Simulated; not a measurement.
**SiN2H5OF (SMILES N[Si](N)(O)F) at r2SCAN0/cc-pVDZ**

Aim: the vertical singlet–triplet gap of SiN2H5OF at r2SCAN0/cc-pVDZ, from 2 runs. 

The results are computed with an electronic-structure code.

122 further runs of the same task are left out: 122 set aside as unsound or not needed. Runs told in other sessions of the task aren't counted.

## (1) Starting point

SiN2H5OF: 10 atoms, total charge 0, spin state singlet. As SMILES, `N[Si](N)(O)F`. Geometry: relaxed at PBE0-D4/def2-TZVP. This is one conformer, not always the lowest.

Bond lengths: N1–Si2 1.685 Å, Si2–N3 1.695 Å, Si2–O4 1.637 Å, Si2–F5 1.605 Å, N1–H6 1.004 Å, N1–H7 1.005 Å, N3–H8 1.005 Å, N3–H9 1.005 Å, O4–H10 0.958 Å. Some angles: N1–Si2–N3 109.0°, N1–Si2–O4 103.8°, N1–Si2–F5 116.8°, N3–Si2–O4 119.6°, N3–Si2–F5 102.6°, O4–Si2–F5 105.7°, Si2–N1–H6 122.0°, Si2–N1–H7 121.9°, Si2–N3–H8 121.3°, Si2–N3–H9 121.7°.

## (2) A single-point energy at r2SCAN0/cc-pVDZ

The input, job.yaml:

```yaml
crystal:
  periodic: [false, false, false]
  atoms:
    - {symbol: N, position_ang: [-0.415800, 1.495400, -0.024800]}
    - {symbol: Si, position_ang: [0.063400, -0.096400, -0.298300]}
    - {symbol: "N", position_ang: [-0.488700, -1.065100, 0.977800]}
    - {symbol: O, position_ang: [1.671000, 0.022600, -0.585100]}
    - {symbol: F, position_ang: [-0.553900, -0.827100, -1.586600]}
    - {symbol: H, position_ang: [-1.328300, 1.723100, 0.327300]}
    - {symbol: H, position_ang: [0.046600, 2.272000, -0.464100]}
    - {symbol: H, position_ang: [-0.741200, -2.027100, 0.831100]}
    - {symbol: H, position_ang: [-0.238900, -0.873700, 1.932500]}
    - {symbol: H, position_ang: [2.068800, -0.674900, -1.106900]}
basis:
  gaussian:
    orbitals: cc-pVDZ
output: {orbitals: {seedname: orbitals}}
hamiltonian:
  xc: {name: r2SCAN0}
accuracy: high
```

Launch:

```
$ dft run job.yaml --threads 1 --pin off --max-ram 3480MiB --events-out events.jsonl --progress --plain --runs-dir runs
```

What it wrote:

```text
Warning: RAYON_NUM_THREADS=1 ignored (pool sized by the plan → 1); use --threads N
Functional definition: r2SCAN0
  name "r2SCAN0"
  parameter a = 0.25
  parameter k0 = 0.174
  parameter k1 = 0.065
  parameter a1 = 4.9479
  exchange = (1 - a)*r2scan_x(k0 = k0, k1 = k1, a1 = a1) + a*exact_x
  correlation = r2scan_c
2290 factors; integrals over basis functions are off by at most 3.9e-9 eV
mean field evaluation 1: about -15691.3729 eV, gradient 7.8e1 eV
mean field evaluation 2: about -15688.0354 eV, gradient 8.6e1 eV
mean field evaluation 4: about -15702.0100 eV, gradient 2.6e0 eV
mean field evaluation 8: about -15702.2654 eV, gradient 3.0e-1 eV
mean field evaluation 16: about -15702.2655 eV, gradient 7.8e-5 eV
mean field -15702.26552687 eV, -577.0476147347 hartree, gradient 8.7e-8 eV, S^2 0.000000; 0 other end points of the search recorded, 0 dependent functions left out
reference -15702.26552752 eV, -577.0476147585 hartree; 25, 25 occupied and 74, 74 virtual orbitals, 2290 factors
Total energy: -15702.26552752 eV, -577.0476147585 hartree
```

It took 20 s on 1 thread of Arm Neoverse V2, shared host; peak memory 0.43 GiB.

## (3) The triplet, same level

The input, run.yaml:

```yaml
crystal:
  periodic: [false, false, false]
  atoms:
    - symbol: "N"
      position_ang: [-0.415800, 1.495400, -0.024800]
    - symbol: Si
      position_ang: [0.063400, -0.096400, -0.298300]
    - symbol: N
      position_ang: [-0.488700, -1.065100, 0.977800]
    - symbol: O
      position_ang: [1.671000, 0.022600, -0.585100]
    - symbol: F
      position_ang: [-0.553900, -0.827100, -1.586600]
    - symbol: H
      position_ang: [-1.328300, 1.723100, 0.327300]
    - symbol: H
      position_ang: [0.046600, 2.272000, -0.464100]
    - symbol: H
      position_ang: [-0.741200, -2.027100, 0.831100]
    - symbol: H
      position_ang: [-0.238900, -0.873700, 1.932500]
    - symbol: H
      position_ang: [2.068800, -0.674900, -1.106900]
basis:
  gaussian: {orbitals: cc-pVDZ}
magnetization: {spin_polarized: true, initial_magnetization: 2}
hamiltonian: {xc: {name: r2SCAN0}}
accuracy: high
output: {orbitals: {seedname: orbitals}}
```

Launch:

```
$ dft run run.yaml --threads 1 --pin off --max-ram 3480MiB --events-out events.jsonl --progress --plain --runs-dir runs
```

What it wrote, shortened:

```text
Warning: RAYON_NUM_THREADS=1 ignored (pool sized by the plan → 1); use --threads N
[... 8 set-up lines as earlier in the session ...]
2290 factors; integrals over basis functions are off by at most 3.9e-9 eV
mean field evaluation 1: about -15685.3908 eV, gradient 4.9e1 eV
mean field evaluation 2: about -15669.8638 eV, gradient 7.3e1 eV
mean field evaluation 4: about -15694.7700 eV, gradient 3.2e0 eV
mean field evaluation 8: about -15695.3810 eV, gradient 9.2e-1 eV
mean field evaluation 16: about -15695.3944 eV, gradient 9.7e-3 eV
mean field evaluation 32: about -15695.3944 eV, gradient 2.6e-7 eV
mean field -15695.39439966 eV, -576.7951054670 hartree, gradient 2.4e-8 eV, S^2 2.004806; 0 other end points of the search recorded, 0 dependent functions left out
reference -15695.39440138 eV, -576.7951055304 hartree; 26, 24 occupied and 73, 75 virtual orbitals, 2290 factors
Total energy: -15695.39440138 eV, -576.7951055304 hartree
```

It took 59 s on 1 thread of Arm Neoverse V2, shared host; peak memory 0.69 GiB.

## (4) Summary of results

Level: r2SCAN0/cc-pVDZ.

| quantity | value |
| --- | --- |
| singlet: total energy | -577.04761 Eh |
| singlet: HOMO energy | -7.58 eV |
| singlet: LUMO energy | 2.03 eV |
| singlet: HOMO–LUMO gap | 9.61 eV |
| triplet: total energy | -576.79511 Eh |
| triplet: HOMO energy (highest over α and β) | -1.34 eV |
| triplet: ⟨S²⟩ | 2.005 |
| vertical energy of the triplet above the singlet | 6.871 eV |

What this shows: At this shape the triplet lies 6.87 eV (663 kJ/mol) above the singlet.
